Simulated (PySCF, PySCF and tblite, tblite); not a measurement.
# C₃H₄BrF: conformers and averaged spectra

Which conformers does C₃H₄BrF (`FC/C=C\Br`) populate, and what do their averaged NMR parameters look like?

Programs: PySCF 2.14.0 with density-fitted response routines of our own, and tblite 0.8.0. All values are computed, except where a source is named. Atoms count from 0 throughout.

## (1) The starting structure

9 atoms, charge 0, multiplicity 1; geometry from: MMFF94s geometry.

Bonds of the start (Å): C1–C2 1.51, C1–H5 1.09, C1–H6 1.09, C2–C3 1.33, C2–H7 1.08, C3–Br4 1.84, C3–H8 1.10, F0–C1 1.36.

## (2) GFN2-xTB relaxation, conformer 1

What the job is given:

```
{"job": {"xc": "GFN2-xTB", "basis": "xTB", "kind": "relax"}, "charge": 0, "multiplicity": 1}
F     -1.962100    -0.052600     0.962800
C     -1.137700     0.170900    -0.097600
C      0.172600    -0.533300     0.165500
C      1.397400    -0.033900    -0.011100
Br     1.852200     1.640700    -0.619500
H     -1.619100    -0.246700    -0.981900
H     -1.033200     1.250200    -0.213100
H      0.068400    -1.540800     0.541200
H      2.275000    -0.648600     0.228600
```

The run is started by

```bash
> OMP_NUM_THREADS=1 python ens_run.py task.json out
```

The driver reads the study from task.json and runs its stages one after another.

The program printed:

```text
step      E/eV     max force
  0    -469.11577    1.620
  1    -469.15354    0.584
  2    -469.15778    0.372
  3    -469.16002    0.144
  4    -469.16146    0.137
  5    -469.16318    0.179
  6    -469.16454    0.141
  7    -469.16594    0.120
  8    -469.16733    0.157
  9    -469.16886    0.216
 10    -469.17049    0.184
 11    -469.17205    0.106
 12    -469.17310    0.084
 13    -469.17366    0.073
 14    -469.17395    0.051
 15    -469.17410    0.035
 16    -469.17410    0.035
 17    -469.17417    0.031
 18    -469.17440    0.032
 19    -469.17449    0.039
 20    -469.17482    0.053
 21    -469.17518    0.070
 22    -469.17562    0.067
 23    -469.17598    0.067
 24    -469.17639    0.069
 25    -469.17701    0.084
 26    -469.17788    0.097
 27    -469.17893    0.110
 28    -469.18007    0.091
 29    -469.18131    0.106
 30    -469.18294    0.106
 31    -469.18482    0.087
 32    -469.18587    0.088
 33    -469.18660    0.092
 34    -469.18567    0.224
 35    -469.18819    0.086
 36    -469.18885    0.067
 37    -469.19008    0.103
 38    -469.19055    0.116
 39    -469.19224    0.145
 40    -469.19348    0.114
 41    -469.19509    0.095
 42    -469.19580    0.088
 43    -469.19626    0.088
 44    -469.19650    0.096
 45    -469.19697    0.038
 46    -469.19713    0.021
 47    -469.19722    0.028
 48    -469.19729    0.038
 49    -469.19743    0.050
 50    -469.19756    0.048
 51    -469.19770    0.033
 52    -469.19781    0.033
 53    -469.19791    0.030
 54    -469.19798    0.021
 55    -469.19803    0.019
 56    -469.19806    0.021
 57    -469.19808    0.013
 58    -469.19810    0.010
 59    -469.19813    0.012
 60    -469.19814    0.010
 61    -469.19816    0.009
 62    -469.19816    0.008
 63    -469.19817    0.007
 64    -469.19818    0.005
 65    -469.19818    0.005
 66    -469.19818    0.005
 67    -469.19819    0.006
 68    -469.19819    0.005
 69    -469.19819    0.004
```

Relaxing gained 0.082 eV and moved the atoms by 0.43 Å on average (rms).

**GFN2-xTB relaxation, conformer 2**

What the job is given:

```
{"job": {"xc": "GFN2-xTB", "basis": "xTB", "kind": "relax"}, "charge": 0, "multiplicity": 1}
F     -1.287200     1.260700    -0.287000
C     -1.184600    -0.041300     0.039700
C      0.244100    -0.527800     0.129600
C      1.376800     0.147700    -0.092700
Br     1.599300     1.914900    -0.544600
H     -1.675200    -0.183300     1.015100
H     -1.726700    -0.624300    -0.701800
H      0.330300    -1.570200     0.399900
H      2.336700    -0.370500     0.016700
```

The program printed:

```text
step      E/eV     max force
  0    -468.98798    1.517
  1    -469.02454    0.622
  2    -469.02864    0.335
  3    -469.03049    0.112
  4    -469.03141    0.099
  5    -469.03220    0.106
  6    -469.03264    0.087
  7    -469.03300    0.076
  8    -469.03327    0.063
  9    -469.03346    0.057
 10    -469.03356    0.032
 11    -469.03356    0.032
 12    -469.03360    0.020
 13    -469.03363    0.017
 14    -469.03365    0.016
 15    -469.03367    0.016
 16    -469.03368    0.013
 17    -469.03369    0.011
 18    -469.03370    0.009
 19    -469.03371    0.010
 20    -469.03371    0.008
 21    -469.03372    0.009
 22    -469.03372    0.006
 23    -469.03372    0.003
```

Gain 0.046 eV; displacement 0.02 Å root mean square.

## (3) DFT optimisation, conformer 1: PBE0-D3(BJ)/def2-SVP

What the job is given:

```
{"job": {"kind": "geom", "xc": "PBE0", "basis": "def2-SVP", "d3": "d3bj", "grid": 1, "maxiter": 40}, "charge": 0, "multiplicity": 1}
F     -2.165614    -0.437276     0.505780
C     -1.084696     0.204883    -0.033698
C      0.179891    -0.508352     0.317823
C      1.384499    -0.118893    -0.057904
Br     1.666289     1.428603    -1.111257
H     -1.237178     0.237717    -1.120431
H     -1.088916     1.230326     0.358254
H      0.064001    -1.397295     0.920734
H      2.295285    -0.633717     0.195519
```

The program printed:

```text
step   0  E = -2789.68588583  max force = 0.011220
step   1  E = -2789.68684478  max force = 0.001974
step   2  E = -2789.68684751  max force = 0.000983
step   3  E = -2789.68686438  max force = 0.000599
step   4  E = -2789.68686634  max force = 0.000340
optimisation converged
```

It took 21 s on 1 thread of Arm Neoverse V1, shared host; peak memory 0.45 GiB.

Gain 0.027 eV; displacement 0.02 Å root mean square.

## (4) DFT optimisation, conformer 2: PBE0-D3(BJ)/def2-SVP

What the job is given:

```
{"job": {"kind": "geom", "xc": "PBE0", "basis": "def2-SVP", "d3": "d3bj", "grid": 1, "maxiter": 40}, "charge": 0, "multiplicity": 1}
F     -1.289716     1.269735    -0.288997
C     -1.165313    -0.046325     0.046525
C      0.246767    -0.529682     0.127037
C      1.380171     0.121047    -0.077816
Br     1.573269     1.937844    -0.554939
H     -1.659854    -0.175561     1.019071
H     -1.713724    -0.622121    -0.711706
H      0.307590    -1.576197     0.396339
H      2.334372    -0.372746     0.019307
```

The program printed:

```text
step   0  E = -2789.68188094  max force = 0.015973
step   1  E = -2789.68299814  max force = 0.001686
step   2  E = -2789.68281154  max force = 0.003293
step   3  E = -2789.68298740  max force = 0.001467
step   4  E = -2789.68302286  max force = 0.000869
step   5  E = -2789.68302556  max force = 0.000417
optimisation converged
```

It took 25 s on 1 thread of Arm Neoverse V1, shared host; peak memory 0.45 GiB.

The energy fell by 0.031 eV, and the atoms moved 0.03 Å (root mean square).

## (5) Shieldings, conformer 1: PBE0/pcSseg-1

What the job is given:

```
{"job": {"xc": "PBE0", "basis": "pcSseg-1", "kind": "nmr", "pop": true}, "charge": 0, "multiplicity": 1}
F     -2.301534    -0.547096     0.519752
C     -1.250430     0.118072    -0.050025
C      0.032843    -0.577476     0.266655
C      1.247517    -0.193907    -0.117618
Br     1.539382     1.345463    -1.158890
H     -1.404453     0.169247    -1.143620
H     -1.232313     1.157110     0.327018
H     -0.053869    -1.486189     0.872667
H      2.162063    -0.731559     0.136227
```

The program printed:

```text
coarse grid: 38064 points
cycle   1  E = -2789.8151511946  dE = -6.867e-01  |g| = 8.113e-01  |ddm| = 2.764e+00
cycle   2  E = -2789.7975249006  dE =  1.763e-02  |g| = 6.924e-01  |ddm| = 8.032e-01
cycle   3  E = -2789.8518225208  dE = -5.430e-02  |g| = 2.015e-01  |ddm| = 6.183e-01
cycle   4  E = -2789.8579583524  dE = -6.136e-03  |g| = 3.861e-02  |ddm| = 1.539e-01
cycle   5  E = -2789.8581270450  dE = -1.687e-04  |g| = 1.592e-02  |ddm| = 3.579e-02
cycle   6  E = -2789.8581901660  dE = -6.312e-05  |g| = 2.645e-03  |ddm| = 1.339e-02
cycle   7  E = -2789.8581912764  dE = -1.110e-06  |g| = 9.343e-04  |ddm| = 3.061e-03
final grid: 79792 points
cycle   8  E = -2789.8581675816  dE =  2.245e-07  |g| = 1.413e-03  |ddm| = 2.790e-03
cycle   9  E = -2789.8581670029  dE =  5.787e-07  |g| = 2.123e-03  |ddm| = 3.625e-03
cycle  10  E = -2789.8581680580  dE = -1.055e-06  |g| = 1.659e-04  |ddm| = 2.058e-03
cycle  11  E = -2789.8581680644  dE = -6.456e-09  |g| = 1.808e-05  |ddm| = 1.396e-04
cycle  12  E = -2789.8581680645  dE = -9.368e-11  |g| = 6.558e-06  |ddm| = 2.601e-05
converged SCF energy = -2789.8581680645

GIAO shielding tensors (ppm)
atom      isotropic    diamagn.    paramagn.     s11        s22        s33       span
  0 F      429.839     469.589     -39.750    405.822    418.076    465.621     59.799
  1 C      101.222     242.037    -140.815     71.777     77.477    154.411     82.635
  2 C       38.252     254.606    -216.354    -73.439     57.660    130.536    203.975
  3 C       59.359     251.887    -192.527    -39.427     82.848    134.657    174.083
  4 Br    2147.248    3122.636    -975.389   1589.895   2146.605   2705.243   1115.349
  5 H       26.020      27.443      -1.423     21.189     26.705     30.167      8.979
  6 H       26.012      27.570      -1.558     21.153     26.604     30.279      9.126
  7 H       24.721      29.974      -5.254     22.965     23.343     27.854      4.889
  8 H       25.154      28.904      -3.749     20.052     25.732     29.679      9.627
```

Wall time 11 s (1 thread of Arm Neoverse V1, shared host); peak memory 0.67 GiB.

In short: HOMO -7.46 eV, LUMO -0.46 eV; dipole 0.97 D.

## (6) Shieldings, conformer 2: PBE0/pcSseg-1

What the job is given:

```
{"job": {"xc": "PBE0", "basis": "pcSseg-1", "kind": "nmr", "pop": false}, "charge": 0, "multiplicity": 1}
F     -1.321234     1.315805    -0.266892
C     -1.201078     0.004804     0.074311
C      0.203482    -0.486182     0.154913
C      1.367371     0.134731    -0.033364
Br     1.645504     1.933911    -0.486823
H     -1.692954    -0.156842     1.052842
H     -1.751586    -0.608769    -0.664419
H      0.276264    -1.549039     0.417516
H      2.308386    -0.407918     0.073728
```

The program printed:

```text
coarse grid: 38064 points
cycle   1  E = -2789.8091924800  dE = -6.695e-01  |g| = 8.107e-01  |ddm| = 2.779e+00
cycle   2  E = -2789.7932220900  dE =  1.597e-02  |g| = 6.925e-01  |ddm| = 7.935e-01
cycle   3  E = -2789.8478697090  dE = -5.465e-02  |g| = 2.037e-01  |ddm| = 5.543e-01
cycle   4  E = -2789.8536457930  dE = -5.776e-03  |g| = 3.155e-02  |ddm| = 1.193e-01
cycle   5  E = -2789.8537194342  dE = -7.364e-05  |g| = 8.083e-03  |ddm| = 2.336e-02
cycle   6  E = -2789.8537341900  dE = -1.476e-05  |g| = 2.229e-03  |ddm| = 1.143e-02
cycle   7  E = -2789.8537354212  dE = -1.231e-06  |g| = 8.323e-04  |ddm| = 2.424e-03
final grid: 79792 points
cycle   8  E = -2789.8537433597  dE =  3.124e-07  |g| = 1.418e-03  |ddm| = 1.895e-03
cycle   9  E = -2789.8537422282  dE =  1.132e-06  |g| = 2.555e-03  |ddm| = 2.936e-03
cycle  10  E = -2789.8537438429  dE = -1.615e-06  |g| = 1.244e-04  |ddm| = 1.898e-03
cycle  11  E = -2789.8537438451  dE = -2.255e-09  |g| = 1.314e-05  |ddm| = 1.203e-04
cycle  12  E = -2789.8537438452  dE = -4.047e-11  |g| = 4.589e-06  |ddm| = 1.388e-05
converged SCF energy = -2789.8537438452

GIAO shielding tensors (ppm)
atom      isotropic    diamagn.    paramagn.     s11        s22        s33       span
  0 F      434.126     471.827     -37.701    387.324    455.714    459.339     72.015
  1 C      100.829     237.593    -136.764     70.453     82.051    149.984     79.531
  2 C       46.153     259.279    -213.126    -70.665     67.585    141.538    212.203
  3 C       55.823     249.238    -193.415    -41.476     70.273    138.671    180.147
  4 Br    2116.943    3121.823   -1004.881   1552.730   2057.232   2740.866   1188.136
  5 H       26.023      26.493      -0.470     21.806     25.498     30.765      8.959
  6 H       26.035      26.566      -0.531     21.778     25.521     30.805      9.027
  7 H       25.591      30.698      -5.107     24.051     24.204     28.518      4.467
  8 H       25.025      28.571      -3.546     19.646     25.465     29.964     10.318
```

Run time: 9.3 s. Hardware: 1 thread of Arm Neoverse V1, shared host; peak memory 0.67 GiB.

Key values: HOMO -7.20 eV, LUMO -0.21 eV; dipole 2.94 D.

[end of part 1 of 2]
